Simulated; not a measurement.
# Mn: one candidate structure, part 2 of 3

Aim: relax Mn from this start, lonsdaleite type (P6_3/mmc, No. 194), and see where it ends.

DFT PBE, scalar-relativistic, plane waves, PAW. The steps go on from the part before.

## 4. Coarse relaxation

Input file input.yaml:

```yaml
crystal:
  lattice:
    - [2.5020353052, 0.0, 0.0]
    - [-1.2510176526, 2.1668261355, 0.0]
    - [0.0, 0.0, 8.3011989083]
  atoms:
    - { symbol: Mn, position: [0.3333333333, 0.6666666667, 0.3684920332] }
    - { symbol: Mn, position: [0.6666666667, 0.3333333333, 0.8684920332] }
    - { symbol: Mn, position: [0.6666666667, 0.3333333333, 0.6315079668] }
    - { symbol: Mn, position: [0.3333333333, 0.6666666667, 0.1315079668] }
basis:
  ecutwfc: 420
kpoints:
  mp_grid: { grid: [9, 9, 2] }
hamiltonian:
  xc: pbe
scf:
  occupations: { method: gaussian, width: 0.1 }
  lower_state_search: "off"
output:
  forces: true
  stress: true
  eigenvalues: true
relax:
  adjacent_minimum: "off"
  f_tol: 0.04
  max_steps: 70
  cell: { stress_tol: 0.4 }
```

Output:

```text
Warning: RAYON_NUM_THREADS=1 ignored (pool sized by the plan → 1); use --threads N
Engine: dft, x86_64-unknown-linux-gnu
Pseudopotentials: kind: paw
Pseudopotential: Mn, paw, valence charge 15, recommended cutoff 420 eV (normal), Mn.paw
Functional definition: PBE
  parameter kappa = 0.804
  parameter beta = 0.06672455060314922
  exchange = pbe_x(kappa = kappa, mu = beta*pi^2/3)
  correlation = pbe_c(beta = beta)
Crystal: 4 atoms, lattice volume = 45.005 Å³
Basis set: ecut = 420 eV, 885 PW (Γ), exchange–correlation on 36×36×120 points (8 copies of the dense FFT grid, shifted against one another)
Bands: 36, of which v1, the nominal top of the filled ones, is band 30 counted from 1 (29 counted from 0)
Symmetry: 24 space group operations
Space group: P63/mmc (ITA 194), of the structure as read, at distance tolerance 3.6e-5 Å
k-points: 24 of 162
Non-local potential: Mn, projectors of the file, l = 0: 3, l = 1: 2, l = 2: 3, l = 3: 1
PAW form: soft (Blöchl's): semilocal exchange-correlation on the pseudo side does not see the compensation charge
PAW one-centre angular grid: Mn, 590 points (default); XC on 64 Gauss nodes
Initial density: superposition of atomic densities (neutral atoms: chi_scale 0, normalization atom), corrected by the library's trained network
Initial wavefunctions: pseudopotential atomic-orbital guess
Functional: x = pbe(κ = 0.804, μ = 0.2195149727645171), c = pbe(β = 0.06672455060314922)
SCF iter   1: F=—  HF=-15593.810114 eV  |F-HF|=—  |Δ(HF+E_count)|=         —  Δρ=1.78e-2  dr2=9.00e-2  ethr=1.77e-3  ⟨swp⟩=5.2  Hψ=5796  notcnv=0
automatic band count: the SCF goes on with 42 bands, as 36 were too few: the levels above may hold too much charge
preconditioner: auto → none  [metal: Δε(μ)=0.056 eV  Ē_g=5.878 eV  σ=0.100 eV  W_gap=0.29  n_scr=6 (ndim 8)  ℏωp=29.3 eV  f_vac=0.000  D(μ)=5.91/eV (n_scr^D=78)  sad-step TF]
SCF iter   2: F=—  HF=-15593.789087 eV  |F-HF|=—  |Δ(HF+E_count)|=   2.10e-2  Δρ=8.22e-3  dr2=3.63e-2  ethr=1.50e-4  ⟨swp⟩=1.1  Hψ=1205  notcnv=0  defer=19
SCF iter   3: F=—  HF=-15593.782755 eV  |F-HF|=—  |Δ(HF+E_count)|=   6.33e-3  Δρ=3.28e-3  dr2=1.41e-2  ethr=6.06e-5  ⟨swp⟩=2.1  Hψ=1497  notcnv=0  defer=19
SCF iter   4: F=—  HF=-15593.778720 eV  |F-HF|=—  |Δ(HF+E_count)|=   4.03e-3  Δρ=6.27e-4  dr2=1.48e-4  ethr=2.35e-5  ⟨swp⟩=2.0  Hψ=1348  notcnv=0  defer=26
SCF iter   5: F=—  HF=-15593.778695 eV  |F-HF|=—  |Δ(HF+E_count)|=   2.51e-5  Δρ=1.78e-4  dr2=9.28e-6  ethr=2.46e-7  ⟨swp⟩=2.1  Hψ=1630  notcnv=0  defer=31
SCF iter   6: F=—  HF=-15593.778698 eV  |F-HF|=—  |Δ(HF+E_count)|=   3.28e-6  Δρ=2.65e-5  dr2=1.03e-7  ethr=1.55e-8  ⟨swp⟩=2.0  Hψ=1353  notcnv=0  defer=31
SCF iter   7: F=-15593.778698 eV  HF=-15593.778698 eV  |F-HF|=1.49e-10  |Δ(HF+E_count)|=   7.29e-8  Δρ=4.66e-6  dr2=2.80e-9  ethr=1.67e-10  ⟨swp⟩=8.4  Hψ=4161  notcnv=0
SCF 1 converged in 7 iterations: F = -15593.778698 eV  dr2 = 2.80e-9
relax step   1: F+E_penalty+E_count = -15593.77869836 eV  Δ(F+E_penalty+E_count) = +0.000e0 eV  max|allowed force component| = 3.516e-1 eV/Å  Δτ_max = 0.0000 Å  P = +0.681 GPa  Ω = 45.005 Å³  (7 SCF iters, dr2 threshold 1.00e-7 eV, accepted)
Crystal: 4 atoms, lattice volume = 45.200 Å³
Bands: 42, of which v1, the nominal top of the filled ones, is band 30 counted from 1 (29 counted from 0)
Initial density: handed on by an earlier stage of this run
Initial wavefunctions: those handed on with the density
iter 1 solved again at ethr=5.86e-6 eV; its pass at ethr=3.10e-3 eV (dr2=3.52e-3 eV) is discarded
SCF iter   1: F=—  HF=-15593.788572 eV  |F-HF|=—  |Δ(HF+E_count)|=         —  Δρ=2.57e-3  dr2=3.57e-3  ethr=5.86e-6  ⟨swp⟩=2.4  Hψ=4063  notcnv=0
preconditioner: auto → none  [metal: Δε(μ)=0.074 eV  Ē_g=5.872 eV  σ=0.100 eV  W_gap=0.36  n_scr=6 (ndim 8)  ℏωp=29.2 eV  f_vac=0.000  D(μ)=4.34/eV (n_scr^D=52)]
SCF iter   2: F=—  HF=-15593.787789 eV  |F-HF|=—  |Δ(HF+E_count)|=   7.83e-4  Δρ=8.94e-4  dr2=5.13e-4  ethr=5.86e-6  ⟨swp⟩=2.0  Hψ=1339  notcnv=0
SCF iter   3: F=—  HF=-15593.787648 eV  |F-HF|=—  |Δ(HF+E_count)|=   1.41e-4  Δρ=4.30e-4  dr2=3.07e-5  ethr=8.56e-7  ⟨swp⟩=2.0  Hψ=1339  notcnv=0
SCF iter   4: F=—  HF=-15593.787644 eV  |F-HF|=—  |Δ(HF+E_count)|=   3.90e-6  Δρ=1.46e-4  dr2=2.30e-6  ethr=5.12e-8  ⟨swp⟩=2.4  Hψ=1756  notcnv=0
iter 5 did not close the SCF: its close was put off for the readings that it lacked (scf_convergence_deferred on its scf_iter line)
SCF iter   5: F=-15593.787645 eV  HF=-15593.787645 eV  |F-HF|=3.17e-8  |Δ(HF+E_count)|=   1.16e-6  Δρ=2.13e-5  dr2=3.85e-8  ethr=3.84e-9  ⟨swp⟩=2.7  Hψ=1483  notcnv=0
SCF iter   6: F=-15593.787645 eV  HF=-15593.787645 eV  |F-HF|=4.27e-10  |Δ(HF+E_count)|=   4.10e-8  Δρ=2.80e-6  dr2=7.25e-10  ethr=6.42e-11  ⟨swp⟩=2.2  Hψ=3378  notcnv=0
SCF 2 converged in 6 iterations: F = -15593.787645 eV  dr2 = 7.25e-10
relax step   2: F+E_penalty+E_count = -15593.78764516 eV  Δ(F+E_penalty+E_count) = -8.947e-3 eV  max|allowed force component| = 2.552e-1 eV/Å  Δτ_max = 0.0053 Å  P = +0.102 GPa  Ω = 45.200 Å³  energy of the carried Pulay correction = -5.814e-5 eV  (6 SCF iters, dr2 threshold 4.00e-7 eV, accepted)
Crystal: 4 atoms, lattice volume = 45.294 Å³
iter 1 solved again at ethr=3.60e-5 eV; its pass at ethr=3.10e-3 eV (dr2=2.16e-2 eV) is discarded
SCF iter   1: F=—  HF=-15593.797579 eV  |F-HF|=—  |Δ(HF+E_count)|=         —  Δρ=5.68e-3  dr2=2.14e-2  ethr=3.60e-5  ⟨swp⟩=1.5  Hψ=3490  notcnv=0
preconditioner: auto → none  [metal: Δε(μ)=0.087 eV  Ē_g=5.943 eV  σ=0.100 eV  W_gap=0.39  n_scr=6 (ndim 8)  ℏωp=29.2 eV  f_vac=0.000  D(μ)=3.56/eV (n_scr^D=50)]
SCF iter   2: F=—  HF=-15593.792927 eV  |F-HF|=—  |Δ(HF+E_count)|=   4.65e-3  Δρ=2.18e-3  dr2=3.28e-3  ethr=3.57e-5  ⟨swp⟩=2.0  Hψ=1610  notcnv=0
SCF iter   3: F=—  HF=-15593.792033 eV  |F-HF|=—  |Δ(HF+E_count)|=   8.94e-4  Δρ=1.02e-3  dr2=1.50e-4  ethr=5.47e-6  ⟨swp⟩=2.0  Hψ=1340  notcnv=0
SCF iter   4: F=—  HF=-15593.792072 eV  |F-HF|=—  |Δ(HF+E_count)|=   3.83e-5  Δρ=3.11e-4  dr2=9.68e-6  ethr=2.49e-7  ⟨swp⟩=2.7  Hψ=1694  notcnv=0
iter 5 did not close the SCF: its close was put off for the readings that it lacked (scf_convergence_deferred on its scf_iter line)
SCF iter   5: F=-15593.792081 eV  HF=-15593.792081 eV  |F-HF|=8.77e-9  |Δ(HF+E_count)|=   9.60e-6  Δρ=3.61e-5  dr2=1.58e-7  ethr=1.61e-8  ⟨swp⟩=2.5  Hψ=1713  notcnv=0
SCF iter   6: F=-15593.792081 eV  HF=-15593.792081 eV  |F-HF|=4.91e-11  |Δ(HF+E_count)|=   1.13e-7  Δρ=5.27e-6  dr2=3.15e-9  ethr=2.64e-10  ⟨swp⟩=2.5  Hψ=3626  notcnv=0
SCF 3 converged in 6 iterations: F = -15593.792081 eV  dr2 = 3.15e-9
relax step   3: F+E_penalty+E_count = -15593.79208132 eV  Δ(F+E_penalty+E_count) = -4.436e-3 eV  max|allowed force component| = 1.560e-1 eV/Å  Δτ_max = 0.0145 Å  P = +1.048 GPa  Ω = 45.294 Å³  energy of the carried Pulay correction = -8.593e-5 eV  (6 SCF iters, dr2 threshold 4.00e-7 eV, accepted)
Crystal: 4 atoms, lattice volume = 45.483 Å³
iter 1 solved again at ethr=3.01e-6 eV; its pass at ethr=3.10e-3 eV (dr2=1.80e-3 eV) is discarded
SCF iter   1: F=—  HF=-15593.794185 eV  |F-HF|=—  |Δ(HF+E_count)|=         —  Δρ=1.50e-3  dr2=1.90e-3  ethr=3.01e-6  ⟨swp⟩=2.0  Hψ=4059  notcnv=0
preconditioner: auto → none  [metal: Δε(μ)=0.021 eV  Ē_g=5.892 eV  σ=0.100 eV  W_gap=0.12  n_scr=6 (ndim 8)  ℏωp=29.1 eV  f_vac=0.000  D(μ)=3.87/eV (n_scr^D=52)]
SCF iter   2: F=—  HF=-15593.793801 eV  |F-HF|=—  |Δ(HF+E_count)|=   3.84e-4  Δρ=6.59e-4  dr2=3.56e-4  ethr=3.01e-6  ⟨swp⟩=2.0  Hψ=1342  notcnv=0
SCF iter   3: F=—  HF=-15593.793706 eV  |F-HF|=—  |Δ(HF+E_count)|=   9.54e-5  Δρ=3.02e-4  dr2=1.14e-5  ethr=5.94e-7  ⟨swp⟩=2.0  Hψ=1340  notcnv=0
SCF iter   4: F=—  HF=-15593.793715 eV  |F-HF|=—  |Δ(HF+E_count)|=   8.92e-6  Δρ=7.10e-5  dr2=6.17e-7  ethr=1.91e-8  ⟨swp⟩=2.0  Hψ=1709  notcnv=0
iter 5 did not close the SCF: its close was put off for the readings that it lacked (scf_convergence_deferred on its scf_iter line)
SCF iter   5: F=-15593.793715 eV  HF=-15593.793716 eV  |F-HF|=5.24e-8  |Δ(HF+E_count)|=   8.04e-7  Δρ=1.20e-5  dr2=3.92e-8  ethr=1.03e-9  ⟨swp⟩=2.0  Hψ=1743  notcnv=0
SCF iter   6: F=-15593.793715 eV  HF=-15593.793715 eV  |F-HF|=3.60e-10  |Δ(HF+E_count)|=   1.49e-8  Δρ=1.92e-6  dr2=6.39e-10  ethr=6.53e-11  ⟨swp⟩=2.1  Hψ=3261  notcnv=0
SCF 4 converged in 6 iterations: F = -15593.793715 eV  dr2 = 6.39e-10
relax step   4: F+E_penalty+E_count = -15593.79371548 eV  Δ(F+E_penalty+E_count) = -1.634e-3 eV  max|allowed force component| = 1.844e-2 eV/Å  Δτ_max = 0.0043 Å  P = -0.449 GPa  Ω = 45.483 Å³  energy of the carried Pulay correction = -1.416e-4 eV  (6 SCF iters, dr2 threshold 4.00e-7 eV, accepted)
Crystal: 4 atoms, lattice volume = 45.398 Å³
iter 1 solved again at ethr=1.18e-8 eV; its pass at ethr=3.10e-3 eV (dr2=7.05e-6 eV) is discarded
SCF iter   1: F=—  HF=-15593.793873 eV  |F-HF|=—  |Δ(HF+E_count)|=         —  Δρ=1.93e-4  dr2=1.28e-5  ethr=1.18e-8  ⟨swp⟩=3.2  Hψ=4639  notcnv=0
preconditioner: auto → none  [metal: Δε(μ)=0.016 eV  Ē_g=5.906 eV  σ=0.100 eV  W_gap=0.09  n_scr=6 (ndim 8)  ℏωp=29.2 eV  f_vac=0.000  D(μ)=3.80/eV (n_scr^D=52)]
SCF iter   2: F=—  HF=-15593.793876 eV  |F-HF|=—  |Δ(HF+E_count)|=   3.76e-6  Δρ=4.86e-5  dr2=1.05e-6  ethr=1.18e-8  ⟨swp⟩=2.0  Hψ=1496  notcnv=0
iter 3 did not close the SCF: its close was put off for the readings that it lacked (scf_convergence_deferred on its scf_iter line)
SCF iter   3: F=-15593.793876 eV  HF=-15593.793876 eV  |F-HF|=6.90e-8  |Δ(HF+E_count)|=   1.31e-7  Δρ=2.58e-5  dr2=2.27e-7  ethr=1.76e-9  ⟨swp⟩=2.0  Hψ=1340  notcnv=0
iter 4 did not close the SCF: its close was put off for the readings that it lacked (scf_convergence_deferred on its scf_iter line)
SCF iter   4: F=-15593.793876 eV  HF=-15593.793876 eV  |F-HF|=1.76e-8  |Δ(HF+E_count)|=   2.07e-8  Δρ=8.15e-6  dr2=1.38e-8  ethr=3.78e-10  ⟨swp⟩=2.0  Hψ=1340  notcnv=0
iter 5 did not close the SCF: its close was put off for the readings that it lacked (scf_convergence_deferred on its scf_iter line)
SCF iter   5: F=-15593.793876 eV  HF=-15593.793876 eV  |F-HF|=7.71e-10  |Δ(HF+E_count)|=   2.31e-8  Δρ=2.87e-6  dr2=1.89e-9  ethr=2.30e-11  ⟨swp⟩=2.0  Hψ=1743  notcnv=0
SCF iter   6: F=-15593.793876 eV  HF=-15593.793876 eV  |F-HF|=1.82e-12  |Δ(HF+E_count)|=   1.10e-9  Δρ=8.68e-8  dr2=1.34e-12  ethr=3.14e-12  ⟨swp⟩=1.4  Hψ=2787  notcnv=0
SCF 5 converged in 6 iterations: F = -15593.793876 eV  dr2 = 1.34e-12
relax step   5: F+E_penalty+E_count = -15593.79387619 eV  Δ(F+E_penalty+E_count) = -1.607e-4 eV  max|allowed force component| = 1.210e-4 eV/Å  Δτ_max = 0.0000 Å  P = +0.019 GPa  Ω = 45.398 Å³  energy of the carried Pulay correction = -1.167e-4 eV  (6 SCF iters, dr2 threshold 4.00e-7 eV, accepted)
Initial wavefunctions: pseudopotential atomic-orbital guess (no wavefunctions were taken with the density)
iter 1 solved again at ethr=3.43e-8 eV; its pass at ethr=3.10e-3 eV (dr2=2.06e-5 eV) is discarded
SCF iter   1: F=—  HF=-15593.793974 eV  |F-HF|=—  |Δ(HF+E_count)|=         —  Δρ=1.33e-5  dr2=8.87e-9  ethr=3.43e-8  ⟨swp⟩=3.0  Hψ=6052  notcnv=0
SCF iter   2: F=—  HF=-15593.793976 eV  |F-HF|=—  |Δ(HF+E_count)|=   2.04e-6  Δρ=6.67e-6  dr2=2.47e-9  ethr=1.48e-11  ⟨swp⟩=2.2  Hψ=1798  notcnv=0
iter 3 did not close the SCF: its close was put off for the readings that it lacked (scf_convergence_deferred on its scf_iter line)
SCF iter   3: F=-15593.793976 eV  HF=-15593.793976 eV  |F-HF|=4.73e-11  |Δ(HF+E_count)|=   3.45e-9  Δρ=8.77e-7  dr2=1.40e-10  ethr=4.11e-12  ⟨swp⟩=2.9  Hψ=1831  notcnv=0
iter 4 did not close the SCF: its close was put off for the readings that it lacked (scf_convergence_deferred on its scf_iter line)
SCF iter   4: F=-15593.793976 eV  HF=-15593.793976 eV  |F-HF|=1.27e-11  |Δ(HF+E_count)|=  2.00e-11  Δρ=2.80e-7  dr2=2.18e-11  ethr=1.00e-12  ⟨swp⟩=1.6  Hψ=1122  notcnv=0
iter 5 did not close the SCF: its close was put off for the readings that it lacked (scf_convergence_deferred on its scf_iter line)
SCF iter   5: F=-15593.793976 eV  HF=-15593.793976 eV  |F-HF|=5.46e-12  |Δ(HF+E_count)|=  5.46e-12  Δρ=1.14e-7  dr2=3.43e-12  ethr=1.00e-12  ⟨swp⟩=1.0  Hψ=1008  notcnv=0
iter 6 did not close the SCF: its close was put off for the readings that it lacked (scf_convergence_deferred on its scf_iter line)
SCF iter   6: F=-15593.793976 eV  HF=-15593.793976 eV  |F-HF|=0.00e0  |Δ(HF+E_count)|=  3.64e-12  Δρ=3.64e-8  dr2=3.15e-13  ethr=1.00e-12  ⟨swp⟩=1.0  Hψ=1008  notcnv=0
SCF iter   7: F=-15593.793976 eV  HF=-15593.793976 eV  |F-HF|=3.64e-12  |Δ(HF+E_count)|=  3.64e-12  Δρ=7.19e-9  dr2=1.32e-14  ethr=1.00e-12  ⟨swp⟩=1.1  Hψ=2119  notcnv=0
SCF 6 converged in 7 iterations: F = -15593.793976 eV  dr2 = 1.32e-14
relax step   6: F+E_penalty+E_count = -15593.79397568 eV  Δ(F+E_penalty+E_count) = -9.949e-5 eV  max|allowed force component| = 1.405e-4 eV/Å  Δτ_max = 0.0000 Å  P = +0.020 GPa  Ω = 45.398 Å³  stress off target by 2.87e-2 GPa  SCF on the basis re-selected at this cell (its energy is not comparable with the rows above)  (7 SCF iters)
basis re-selected at this cell: Δ(F+E_penalty+E_count) = -9.949e-5 eV, ΔP = +0.001 GPa vs the last step (what re-selecting the basis moved, of the pressure what is left beyond the Pulay correction that the steps carried, after the strain that the cell walked since its last selection, with what the two solves' SCF thresholds leave and, on support functions, any second-order correction that the steps lacked; it is no measure of the basis error at this ecutwfc). This SCF's stress stands 2.87e-2 GPa from its target on what of the cell is left free (relax.cell.stress_tol is 4.00e-1 GPa) and its largest allowed force component is 1.40e-4 eV/Å (relax.f_tol is 4.00e-2 eV/Å): within both
SCF converged after 7 iterations
Free energy (F): -15593.793976 eV
Harris-Foulkes:  -15593.793976 eV  (|F-HF|=3.64e-12)
Internal energy: -15593.774973 eV  (E = F + TS)
E sigma→0 (E₀):  -15593.784474 eV
Entropy (-TS):   -0.019003 eV (-4.751 meV/atom)
Fermi energy:    19.196107 eV
--- Per-component energies (eV) ---
  E_band       = -698.488019
  E_kinetic    = 1239.768496
  E_local      = -6732.979331  (includes V_loc(G=0)·N_el)
  E_nonlocal   = 955.056821
  E_hartree    = 2808.577766
  E_xc         = -461.627828
  E_vxc        = -591.504006  (∫ρ·V_xc dr)
  E_paw        = -5193.508920  (= ΣΔE_a)
  E_vpaw       = -1185.985502  (= ΣTr[D̂ρ^β])
  E_aug_tail   = -0.000037  (compensation charges beyond the density's cutoff)
  E_ewald      = -8209.061939
  E_smearing   = -0.019003  (= −TS)
  E_closure    = -0.000000  (closes the sum)
  Σ components = -15593.793976   (vs F -15593.793976, Δ=0.00e0)
--- Forces (eV/Å), atoms counted from 1 ---
  atom   1  Mn     0.00000000     0.00000000    -0.00014045
  atom   2  Mn    -0.00000000     0.00000000    -0.00014045
  atom   3  Mn    -0.00000000    -0.00000000     0.00014045
  atom   4  Mn     0.00000000     0.00000000     0.00014045
  max |Σ_I F_I| component: 1.85e-17 eV/Å
--- Stress (GPa, compression-positive) ---
        0.028666      -0.000000      -0.000000
       -0.000000       0.028666       0.000000
       -0.000000       0.000000       0.003044
  P = ⅓ Tr σ = 0.0201 GPa (0.201 kbar)
--- Band table (eV; the first three rows and the last of 24) ---
  k-point 0: bands = ["-60.1828", "-60.1495", "-59.8428", "-59.8079", "-29.8132", "-29.6095", "-28.5114", "-28.5114", "-28.4893", "-28.4893", "-28.3182", "-28.3182", "-28.2955", "-28.2955", "-28.2489", "-28.0252", "11.0483", "12.8743", "13.3828", "15.9461", "16.0071", "16.6515", "17.9830", "17.9830", "18.0325", "18.0325", "18.5518", "18.5518", "18.6061", "18.7015", "18.7015", "18.8385", "18.8385", "18.8905", "18.8905", "19.6257", "20.6876", "20.6876", "21.2279", "21.2279", "27.8682", "32.7801"]
  k-point 1: bands = ["-60.1670", "-60.1670", "-59.8245", "-59.8245", "-29.7185", "-29.7185", "-28.5010", "-28.5010", "-28.5010", "-28.5010", "-28.3062", "-28.3062", "-28.3062", "-28.3062", "-28.1299", "-28.1299", "11.6321", "11.6321", "14.6915", "14.6915", "16.8200", "16.8200", "18.0764", "18.0764", "18.0764", "18.0764", "18.4472", "18.4472", "18.4472", "18.4472", "18.8381", "18.8381", "18.9632", "18.9632", "18.9632", "18.9632", "20.9690", "20.9690", "20.9690", "20.9690", "29.7890", "29.7890"]
  k-point 2: bands = ["-60.1713", "-60.1398", "-59.8322", "-59.7991", "-29.7972", "-29.6050", "-28.5741", "-28.5529", "-28.5273", "-28.5027", "-28.3759", "-28.3590", "-28.3330", "-28.3076", "-28.2298", "-28.0243", "11.4956", "13.2394", "13.7342", "16.0290", "16.3055", "16.4645", "17.4446", "17.8705", "17.9317", "18.1381", "18.2356", "18.4816", "18.5279", "18.6017", "18.6059", "18.8156", "18.9296", "18.9408", "19.0693", "20.5336", "20.6133", "21.2345", "21.3051", "21.3397", "27.8475", "33.2473"]
  k-point 23: bands = ["-60.0642", "-60.0642", "-59.7319", "-59.7319", "-29.6115", "-29.6115", "-28.8756", "-28.8756", "-28.8740", "-28.8740", "-28.6406", "-28.6406", "-28.6395", "-28.6395", "-28.0689", "-28.0689", "15.6517", "15.6517", "15.7345", "15.7345", "16.3244", "16.3244", "16.6611", "16.6611", "17.0257", "17.0257", "18.6517", "18.6517", "18.8283", "18.8283", "19.9661", "19.9661", "20.1025", "20.1025", "21.3949", "21.3949", "25.9260", "25.9260", "26.2051", "26.2051", "27.7733", "27.7733"]
--- Relaxed structure (5 steps of the walk, 5 accepted, 1 SCFs on fresh bases) ---
  F+E_penalty+E_count = -15593.79397568 eV   max|allowed force component| = 1.405e-4 eV/Å   (the final SCF, on the basis selected at the relaxed cell)
  cell:  # Å, volume = 45.3985 Å³
    - [2.5139006796940806, -5.32854411206384e-33, 1.8062861396826577e-34]
    - [-1.2569503398470403, 2.1771018512060407, 1.60013191105968e-19]
    - [-5.9928572948351775e-34, 6.130170324097228e-19, 8.294961623473046]
  atoms:
    - { symbol: Mn, position: [0.3333333333333333, 0.6666666666666666, 0.3666297725628794] }
    - { symbol: Mn, position: [0.6666666666666666, 0.3333333333333333, 0.8666297725628793] }
    - { symbol: Mn, position: [0.6666666666666666, 0.3333333333333333, 0.6333702274371207] }
    - { symbol: Mn, position: [0.3333333333333333, 0.6666666666666666, 0.13337022743712068] }
```

Run time: 8.8 s. Hardware: 1 thread of an x86-64 CPU, shared host; peak memory 0.42 GiB.

Relaxation path:

| step | E - E(step 1) (eV/cell) | largest force component (eV/Å) | pressure (GPa) | volume (Å³) |
| --- | --- | --- | --- | --- |
| 1 | 0.0000 | 0.3516 | 0.68 | 45.00 |
| 2 | -0.0089 | 0.2552 | 0.10 | 45.20 |
| 3 | -0.0134 | 0.1560 | 1.05 | 45.29 |
| 4 | -0.0150 | 0.0184 | -0.45 | 45.48 |
| 5 | -0.0152 | 0.0001 | 0.02 | 45.40 |
| 6 | -0.0153 | 0.0001 | 0.02 | 45.40 |

Step 1 is the start. Step 6 repeats the geometry before it on a plane-wave basis chosen anew for that cell, so its energy need not be comparable with the rows above.

|  | before | after | change |
| --- | --- | --- | --- |
| a (Å) | 2.502 | 2.514 | +0.5 % |
| b (Å) | 2.502 | 2.514 | +0.5 % |
| c (Å) | 8.301 | 8.295 | -0.1 % |
| volume (Å³/atom) | 11.25 | 11.35 | +0.9 % |
| shortest distance (Å) | 1.967 | 1.935 | -1.6 % |
| space group (0.01 Å) | P6_3/mmc | P6_3/mmc | same |

The run keeps the 24 symmetry operations of the start, so it could not have lowered the symmetry.

(Continued in part 3 of 3.)
